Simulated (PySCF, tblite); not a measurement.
**C5H11B2N: geometry, infrared bands and NMR shifts**

What infrared bands and NMR shifts should C5H11B2N (`BN(CC)B(C)C#C`) show?

Programs: tblite 0.8.0 and PySCF 2.14.0, with density-fitted response routines of our own. Each step states its level of theory. These are calculated values for one molecule in the gas phase, unless marked as measured. Atoms count from 0, in the outputs and in this text.

## Step 1: The molecule as given

19 atoms, charge 0, multiplicity 1; geometry from: force field or distance geometry start.

Bonds of the start (Å): B0–N1 1.48, N1–C2 1.39, C2–C3 1.52, N1–B4 1.48, B4–C5 1.60, B4–C6 1.56, C6–C7 1.22, B0–H8 1.18, B0–H9 1.20, C2–H10 1.12, C2–H11 1.11, C3–H12 1.12, C3–H13 1.11, C3–H14 1.11, C5–H15 1.11, C5–H16 1.11, C5–H17 1.10, C7–H18 1.05.

## Step 2: Relaxing the molecule with GFN2-xTB

Job settings and geometry (Å):

```
{"job": {"kind": "relax", "xc": "GFN2-xTB", "basis": "xTB"}, "charge": 0, "multiplicity": 1}
B     -0.607400    -0.881300    -1.432100
N     -0.270600    -0.104500    -0.213600
C     -1.084900     0.955000     0.182200
C     -2.531300     0.583100     0.454700
B      1.085500    -0.240000     0.368600
C      1.672300    -1.661400     0.811100
C      2.140500     0.816500    -0.074700
C      2.986000     1.630800    -0.416900
H     -1.047500    -1.980100    -1.445600
H     -0.950900    -0.207900    -2.367900
H     -0.725200     1.471300     1.104300
H     -1.137700     1.691800    -0.652900
H     -2.697400    -0.519300     0.511200
H     -2.800400     0.975500     1.455500
H     -3.221300     1.074200    -0.269700
H      2.762000    -1.665100     0.604300
H      1.164500    -2.439200     0.210600
H      1.540500    -1.810900     1.893900
H      3.713400     2.320900    -0.730400
```

Launch:

```sh
$ OMP_NUM_THREADS=1 python probes_run.py task.json out
```

The driver reads the jobs from task.json and runs them one after another.

The log of the run:

```text
step      E/eV     max force
  0    -588.29263    3.121
  1    -588.56111    3.610
  2    -588.62301    4.162
  3    -588.82553    1.060
  4    -588.94128    1.248
  5    -589.00862    1.083
  6    -589.06880    0.556
  7    -589.12340    0.595
  8    -589.19244    0.983
  9    -589.25060    0.822
 10    -589.30258    0.656
 11    -589.34955    0.583
 12    -589.39609    0.682
 13    -589.43708    0.536
 14    -589.47539    0.401
 15    -589.51401    0.443
 16    -589.55315    0.644
 17    -589.59158    0.650
 18    -589.62443    0.498
 19    -589.64917    0.342
 20    -589.66902    0.392
 21    -589.68665    0.397
 22    -589.69763    0.373
 23    -589.70819    0.438
 24    -589.71895    0.255
 25    -589.72888    0.175
 26    -589.73480    0.145
 27    -589.74162    0.216
 28    -589.74714    0.172
 29    -589.75233    0.163
 30    -589.75701    0.213
 31    -589.76176    0.200
 32    -589.76779    0.154
 33    -589.77301    0.144
 34    -589.77725    0.130
 35    -589.78083    0.169
 36    -589.78472    0.194
 37    -589.78862    0.152
 38    -589.79213    0.176
 39    -589.79536    0.190
 40    -589.79946    0.169
 41    -589.80563    0.245
 42    -589.81419    0.296
 43    -589.82356    0.328
 44    -589.83196    0.259
 45    -589.83847    0.273
 46    -589.84420    0.452
 47    -589.84985    0.169
 48    -589.85514    0.167
 49    -589.85810    0.128
 50    -589.86156    0.155
 51    -589.86565    0.156
 52    -589.87037    0.166
 53    -589.87512    0.175
 54    -589.87959    0.202
 55    -589.88341    0.178
 56    -589.88795    0.269
 57    -589.89309    0.144
 58    -589.90363    0.234
 59    -589.90883    0.251
 60    -589.91979    0.254
 61    -589.92889    0.237
 62    -589.93218    0.321
 63    -589.94236    0.216
 64    -589.95015    0.200
 65    -589.96227    0.172
 66    -589.96707    0.172
 67    -589.97312    0.163
 68    -589.97837    0.173
 69    -589.98474    0.242
 70    -589.99016    0.215
 71    -589.99656    0.174
 72    -590.00287    0.193
 73    -590.00961    0.212
 74    -590.01492    0.228
 75    -590.01871    0.151
 76    -590.02135    0.150
 77    -590.02419    0.146
 78    -590.02815    0.165
 79    -590.03151    0.161
 80    -590.03505    0.200
 81    -590.03783    0.128
 82    -590.04018    0.146
 83    -590.04244    0.104
 84    -590.04451    0.105
 85    -590.04647    0.110
 86    -590.04819    0.169
 87    -590.05042    0.174
 88    -590.05331    0.164
 89    -590.05783    0.150
 90    -590.06206    0.145
 91    -590.06600    0.201
 92    -590.06834    0.218
 93    -590.07116    0.264
 94    -590.07491    0.137
 95    -590.07785    0.088
 96    -590.08217    0.109
 97    -590.08405    0.133
 98    -590.08568    0.092
 99    -590.08812    0.137
100    -590.08973    0.218
101    -590.09076    0.160
102    -590.09241    0.173
103    -590.09348    0.078
104    -590.09452    0.064
105    -590.09561    0.072
106    -590.09686    0.081
107    -590.09783    0.082
108    -590.09875    0.081
109    -590.09965    0.062
110    -590.10051    0.070
111    -590.10129    0.081
112    -590.10201    0.076
113    -590.10265    0.066
114    -590.10325    0.097
115    -590.10386    0.063
116    -590.10460    0.059
117    -590.10511    0.061
118    -590.10589    0.068
119    -590.10670    0.079
120    -590.10748    0.094
121    -590.10807    0.084
122    -590.10862    0.090
123    -590.10933    0.071
124    -590.11057    0.090
125    -590.11250    0.117
126    -590.11468    0.131
127    -590.11630    0.147
128    -590.11726    0.071
129    -590.11797    0.056
130    -590.11912    0.059
131    -590.11987    0.063
132    -590.12042    0.047
133    -590.12076    0.075
134    -590.12109    0.046
135    -590.12144    0.043
136    -590.12171    0.041
137    -590.12198    0.032
138    -590.12218    0.032
139    -590.12231    0.018
140    -590.12240    0.025
141    -590.12247    0.022
142    -590.12258    0.024
143    -590.12274    0.032
144    -590.12293    0.036
145    -590.12313    0.037
146    -590.12335    0.034
147    -590.12361    0.046
148    -590.12396    0.057
149    -590.12433    0.060
150    -590.12459    0.038
151    -590.12474    0.029
152    -590.12481    0.019
153    -590.12488    0.018
154    -590.12493    0.013
155    -590.12498    0.013
156    -590.12502    0.012
157    -590.12506    0.016
158    -590.12512    0.017
159    -590.12520    0.022
160    -590.12531    0.026
161    -590.12546    0.026
162    -590.12559    0.020
163    -590.12569    0.018
164    -590.12574    0.017
165    -590.12579    0.017
166    -590.12586    0.022
167    -590.12597    0.022
168    -590.12612    0.033
169    -590.12627    0.031
170    -590.12640    0.023
171    -590.12651    0.029
172    -590.12660    0.026
173    -590.12669    0.033
174    -590.12677    0.028
175    -590.12685    0.021
176    -590.12692    0.018
177    -590.12704    0.028
178    -590.12719    0.045
179    -590.12738    0.055
180    -590.12756    0.041
181    -590.12774    0.036
182    -590.12795    0.038
183    -590.12824    0.049
184    -590.12851    0.055
185    -590.12900    0.047
186    -590.12953    0.055
187    -590.13010    0.067
188    -590.13049    0.071
189    -590.13091    0.099
190    -590.13138    0.053
191    -590.13166    0.046
192    -590.13195    0.031
193    -590.13213    0.026
194    -590.13228    0.027
195    -590.13240    0.020
196    -590.13251    0.020
197    -590.13258    0.016
198    -590.13263    0.017
199    -590.13268    0.014
200    -590.13272    0.011
201    -590.13274    0.011
202    -590.13276    0.010
203    -590.13278    0.010
204    -590.13282    0.013
205    -590.13287    0.018
206    -590.13293    0.021
207    -590.13301    0.025
208    -590.13310    0.027
209    -590.13322    0.034
210    -590.13337    0.034
211    -590.13360    0.037
212    -590.13395    0.046
213    -590.13450    0.053
214    -590.13514    0.093
215    -590.13466    0.148
216    -590.13613    0.082
217    -590.13642    0.076
218    -590.13679    0.034
219    -590.13706    0.097
220    -590.13731    0.081
221    -590.13753    0.027
222    -590.13788    0.056
223    -590.13806    0.067
224    -590.13828    0.048
225    -590.13844    0.031
226    -590.13854    0.028
227    -590.13865    0.029
228    -590.13875    0.020
229    -590.13881    0.017
230    -590.13885    0.016
231    -590.13888    0.010
```

Along the way: (not every step is listed)

```tsv
step	energy from step 0 (eV)	largest force (eV/Å)
0	0.0000	3.1209
1	-0.2685	3.6101
2	-0.3304	4.1624
3	-0.5329	1.0601
4	-0.6486	1.2481
5	-0.7160	1.0830
6	-0.7762	0.5561
7	-0.8308	0.5950
8	-0.8998	0.9829
29	-1.4597	0.1627
50	-1.5689	0.1547
71	-1.7039	0.1737
92	-1.7757	0.2181
113	-1.8100	0.0665
134	-1.8285	0.0463
155	-1.8324	0.0129
176	-1.8343	0.0183
197	-1.8399	0.0158
218	-1.8442	0.0342
226	-1.8459	0.0277
227	-1.8460	0.0295
228	-1.8461	0.0200
229	-1.8462	0.0165
230	-1.8462	0.0163
231	-1.8462	0.0097
```

Close pairs (by a distance rule), those that changed most:

```tsv
bond	before (Å)	after (Å)	change (Å)
B0–N1	1.484	1.407	-0.077
N1–C2	1.394	1.464	+0.070
N1–B4	1.482	1.430	-0.052
B4–C6	1.557	1.520	-0.037
B0–H9	1.203	1.174	-0.029
C3–H12	1.116	1.088	-0.029
C3–H14	1.114	1.088	-0.027
C2–H10	1.116	1.094	-0.023
```

The next job starts from the end point, and lists it.

## Step 3: Infrared spectrum with GFN2-xTB

Job settings and geometry (Å):

```
{"job": {"kind": "ir", "xc": "GFN2-xTB", "basis": "xTB"}, "charge": 0, "multiplicity": 1}
B     -0.963244    -1.359728    -1.300485
N     -0.310912    -0.297916    -0.647931
C     -0.967900     1.010351    -0.638196
C     -1.832302     1.177600     0.608990
B      0.926688    -0.420216     0.057057
C      1.733058    -1.782173     0.159932
C      1.524211     0.800992     0.736948
C      2.028636     1.741498     1.295311
H     -0.495363    -2.429412    -1.308565
H     -1.982771    -1.157730    -1.845811
H     -0.209550     1.797828    -0.661435
H     -1.593829     1.103875    -1.528566
H     -1.214443     1.108098     1.501374
H     -2.325456     2.146329     0.597685
H     -2.589463     0.397434     0.647291
H      2.004327    -2.153779    -0.826381
H      1.138150    -2.561830     0.630990
H      2.650811    -1.676985     0.734575
H      2.469550     2.565016     1.779757
```

The log of the run:

```text
mode    cm-1     km/mol
  1      47.9      0.05
  2      64.9      0.14
  3     101.5      1.27
  4     132.6      0.05
  5     169.9      0.05
  6     212.0      0.23
  7     231.1      0.28
  8     265.6      0.60
  9     322.1      0.33
 10     373.5      0.69
 11     404.9      0.04
 12     442.1      4.43
 13     481.2      0.49
 14     535.4      7.71
 15     640.8      2.18
 16     670.1     17.68
 17     690.6     10.36
 18     828.7      8.60
 19     837.8      4.72
 20     841.1     29.45
 21     857.8    213.10
 22     887.8     10.49
 23     979.1      1.00
 24    1054.1      0.67
 25    1092.4      7.53
 26    1131.4     74.88
 27    1135.7     55.22
 28    1190.9     16.15
 29    1248.4     87.69
 30    1282.3    131.83
 31    1332.5      2.46
 32    1376.3    462.29
 33    1386.7     30.38
 34    1402.1      4.23
 35    1479.5      0.26
 36    1489.2      2.39
 37    1495.4      1.84
 38    1496.0      2.34
 39    1499.1      0.93
 40    2204.3     36.14
 41    2605.3    184.02
 42    2670.4    144.51
 43    2955.1     23.75
 44    2970.9     43.34
 45    3019.2     31.91
 46    3028.2     33.92
 47    3035.0     35.25
 48    3038.5     19.84
 49    3040.1     46.04
 50    3040.6     19.50
 51    3356.8      3.20
```

Which atoms move in the most intense modes:

```tsv
cm⁻¹	km/mol	atoms
858	213.1	H9 32 %, H8 30 %, B0 24 %
1131	74.9	B4 60 %
1136	55.2	B4 22 %, H11 19 %, C2 17 %
1248	87.7	H11 27 %, H10 27 %, B4 10 %
1282	131.8	N1 28 %, B4 22 %, B0 14 %, H9 12 %
1376	462.3	N1 45 %, B0 23 %, B4 12 %
2605	184.0	H9 90 %
2670	144.5	H8 89 %
```

## Step 4: Nuclear shieldings: PBE0/pcSseg-1

Same as in step 3 but for these lines:

```diff
@@ -1,2 +1,2 @@
-{"job": {"kind": "ir", "xc": "GFN2-xTB", "basis": "xTB"}, "charge": 0, "multiplicity": 1}
+{"job": {"kind": "nmr", "xc": "PBE0", "basis": "pcSseg-1"}, "charge": 0, "multiplicity": 1}
 B     -0.963244    -1.359728    -1.300485
```

Method: GIAO PBE0/pcSseg-1 NMR shielding, non-relativistic, gas phase.

The log of the run:

```text
coarse grid: 15488 points
cycle   1  E = -301.0818623368  dE =  7.576e-01  |g| = 4.980e-01  |ddm| = 3.733e+00
cycle   2  E = -301.0658788856  dE =  1.598e-02  |g| = 5.631e-01  |ddm| = 9.635e-01
cycle   3  E = -301.1397802418  dE = -7.390e-02  |g| = 1.883e-01  |ddm| = 5.290e-01
cycle   4  E = -301.1484119868  dE = -8.632e-03  |g| = 3.914e-02  |ddm| = 1.436e-01
cycle   5  E = -301.1487560733  dE = -3.441e-04  |g| = 1.395e-02  |ddm| = 3.333e-02
cycle   6  E = -301.1487980792  dE = -4.201e-05  |g| = 4.022e-03  |ddm| = 1.151e-02
cycle   7  E = -301.1488014399  dE = -3.361e-06  |g| = 8.509e-04  |ddm| = 3.234e-03
final grid: 148544 points
cycle   8  E = -301.1927061453  dE = -5.778e-05  |g| = 8.459e-03  |ddm| = 3.735e-02
cycle   9  E = -301.1927012849  dE =  4.860e-06  |g| = 9.682e-03  |ddm| = 1.453e-02
cycle  10  E = -301.1927238831  dE = -2.260e-05  |g| = 1.748e-03  |ddm| = 7.863e-03
cycle  11  E = -301.1927245515  dE = -6.685e-07  |g| = 5.029e-04  |ddm| = 1.402e-03
cycle  12  E = -301.1927246047  dE = -5.311e-08  |g| = 2.221e-04  |ddm| = 4.673e-04
cycle  13  E = -301.1927246161  dE = -1.144e-08  |g| = 4.995e-05  |ddm| = 1.640e-04
cycle  14  E = -301.1927246167  dE = -5.905e-10  |g| = 9.709e-06  |ddm| = 4.538e-05
converged SCF energy = -301.1927246167

GIAO shielding tensors (ppm)
atom      isotropic    diamagn.    paramagn.     s11        s22        s33       span
  0 B       50.542     197.601    -147.060     13.493     25.205    112.927     99.435
  1 N       53.911     324.732    -270.821   -100.985     14.437    248.281    349.266
  2 C      130.674     245.333    -114.659    105.355    118.790    167.878     62.523
  3 C      162.946     248.584     -85.638    144.125    158.630    186.084     41.959
  4 B       54.530     192.943    -138.413      3.354     53.856    106.380    103.025
  5 C      177.639     252.166     -74.527    165.447    178.789    188.682     23.235
  6 C       90.452     258.442    -167.991    -21.326     -1.792    294.473    315.799
  7 C       72.029     262.253    -190.223      5.941     23.927    186.220    180.279
  8 H       26.168      32.381      -6.213     23.774     25.551     29.180      5.406
  9 H       26.133      31.562      -5.428     23.195     26.302     28.903      5.708
 10 H       27.310      31.333      -4.023     23.903     27.914     30.114      6.211
 11 H       28.205      30.812      -2.607     24.275     27.353     32.987      8.712
 12 H       30.011      31.263      -1.253     25.570     30.610     33.853      8.283
 13 H       30.587      28.814       1.773     26.841     27.079     37.841     10.999
 14 H       30.668      30.460       0.208     27.209     28.950     35.845      8.636
 15 H       30.957      29.773       1.184     26.751     29.219     36.901     10.150
 16 H       30.953      30.723       0.230     26.818     29.345     36.697      9.879
 17 H       30.686      29.190       1.497     26.303     30.192     35.564      9.261
 18 H       28.362      33.977      -5.615     24.568     25.280     35.238     10.669
```

Run time: 2 min. Hardware: 1 thread of Intel Xeon at 2.50GHz, shared host; peak memory 0.86 GiB.

The references, computed at this level on geometries of the same kind, shield at (ppm): 1H TMS 31.72, 13C TMS 186.9, 15N NH3 267.7, 11B BF3·OEt2 100.1. Their shielding less the atom's gives the shift. The references are single molecules in the gas phase, so shifts against H2O, NH3, PH3, H3PO4 or CFCl3 are not on the usual liquid scales and can be off by tens of ppm. Atoms listed in one row are averaged.

```tsv
atoms	environment	σ (ppm)	δ (ppm)	δ scaled to CDCl3
C7	terminal alkyne carbon	72.0	114.9	110.2
C6	alkyne carbon	90.5	96.5	92.2
C2	sp3 CH2 bonded to N	130.7	56.3	53.0
C3	methyl carbon	162.9	24.0	21.5
C5	methyl carbon bonded to B	177.6	9.3	7.1
H8, H9	hydrogen on a boron bonded to N	26.15	5.57	–
H10, H11	hydrogen on an sp3 CH2 bonded to N	27.76	3.96	3.84
H18	hydrogen on a terminal alkyne carbon	28.36	3.36	3.27
H12, H13, H14	hydrogen on a methyl carbon	30.42	1.30	1.33
H15, H16, H17	hydrogen on a methyl carbon bonded to B	30.87	0.85	0.91
B0	boron bonded to N, 2 H	50.5	49.5	–
B4	boron bonded to 2 C, N	54.5	45.5	–
N1	nitrogen bonded to C, 2 B	53.9	213.8	–
```

The scaled column applies a straight-line fit of computed shieldings to shifts measured in CDCl3 (root-mean-square error 0.16 ppm for H, 1.9 ppm for C).

The run also stored atomic charges by several schemes (e):

```tsv
atoms	Mulliken	IAO	Hirshfeld	ESP fit
B0	0.14	0.03	0.13	0.26
N1	-0.62	-0.26	-0.14	-0.45
C2	-0.05	-0.14	-0.01	0.22
C3	-0.28	-0.42	-0.12	-0.34
B4	0.58	0.29	0.21	0.70
C5	-0.52	-0.57	-0.19	-0.74
C6	-0.08	-0.14	-0.10	-0.30
C7	-0.25	-0.19	-0.08	-0.25
```

Mayer bond orders: B0–N1 1.22, N1–C2 0.91, C2–C3 1.06, N1–B4 1.10, B4–C5 1.05, B4–C6 0.96, C6–C7 2.52.

Orbitals, density, ELF and potential are computed afterwards from the orbital file.

Frontier orbitals at PBE0/pcSseg-1, with the share of their density that lies nearest to each atom:

```tsv
orbital	energy (eV)	lies on
HOMO	-8.01	C7 40 %; C6 31 %
LUMO	-1.60	B4 31 %; B0 18 %; C7 16 %
```

ELF in a plane through or near 9 of the atoms.

Values, 10 rows by 14 columns:
```
0.00 0.00 0.00 0.00 0.00 0.00 0.00 0.00 0.00 0.00 0.00 0.00 0.00 0.00
0.00 0.00 0.00 0.00 0.00 0.00 0.00 0.34 0.06 0.00 0.00 0.00 0.00 0.00
0.00 0.00 0.00 0.00 0.00 0.01 0.43 0.99 0.91 0.21 0.01 0.00 0.00 0.00
0.00 0.00 0.00 0.00 0.00 0.02 0.63 0.74 0.86 0.60 0.03 0.00 0.00 0.00
0.00 0.00 0.77 0.89 0.19 0.24 0.04 0.79 0.94 0.15 0.75 0.95 0.11 0.00
0.00 0.00 0.11 0.15 0.40 0.34 0.85 0.81 0.21 0.82 0.76 0.42 0.03 0.00
0.00 0.00 0.00 0.00 0.02 0.03 0.42 0.20 0.59 0.03 0.70 0.54 0.01 0.00
0.00 0.00 0.00 0.00 0.23 1.00 1.00 0.56 1.00 0.95 0.00 0.00 0.00 0.00
0.00 0.00 0.00 0.00 0.00 0.01 0.03 0.00 0.01 0.00 0.00 0.00 0.00 0.00
0.00 0.00 0.00 0.00 0.00 0.00 0.00 0.00 0.00 0.00 0.00 0.00 0.00 0.00
```
The map spans 11.5 Å across and 13.1 Å up, centred on the molecule. Atoms in the plane (x, y in Å): B0 (0.0, -2.1), N1 (-0.1, -0.7), B4 (1.0, 0.2), C6 (0.7, 1.7), C7 (0.6, 2.9), H8 (1.1, -2.6), H9 (-0.9, -2.8), H15 (2.9, -0.9), H18 (0.4, 3.9).

On the surface of density 0.002 e/bohr³ the electrostatic potential runs from -0.71 V near C7 to 1.54 V near H18.

## Step 5: Results

| quantity | value |
| --- | --- |
| strongest single infrared mode (GFN2-xTB) | 1376 cm⁻¹, 462 km/mol |
| zero-point energy (GFN2-xTB) | 95.9 kcal/mol |
| 13C shifts against TMS (PBE0/pcSseg-1) | 114.9, 96.5, 56.3, 24.0, 9.3 ppm |
| 1H shifts against TMS (PBE0/pcSseg-1, means over atoms taken as alike) | 5.57, 3.96, 3.36, 1.30, 0.85 ppm |
| 11B shifts against BF3·OEt2 (PBE0/pcSseg-1) | 49.5, 45.5 ppm |
| 15N shifts against NH3 (PBE0/pcSseg-1) | 213.8 ppm |
| surface potential, least and greatest | -0.71 V and 1.54 V |

The optimisation took 231 steps and gained 1.846 eV; among the close pairs (by a distance rule), B0–N1 changed most, from 1.484 to 1.407 Å. All 51 modes are real, so the xTB geometry is a minimum. The strongest single mode, at 1376 cm⁻¹, is carried by N1, B0, B4. Unscaled tight-binding wavenumbers are off by several per cent, some by more. Its intensities can rank the bands wrongly. At PBE0/pcSseg-1: The widest tensor belongs to N1: span 349 ppm, with a paramagnetic part of -271 ppm. At PBE0/pcSseg-1, counted by nearest atom on the grid, the HOMO lies on C7 40 %; C6 31 %, the LUMO on B4 31 %; B0 18 %.
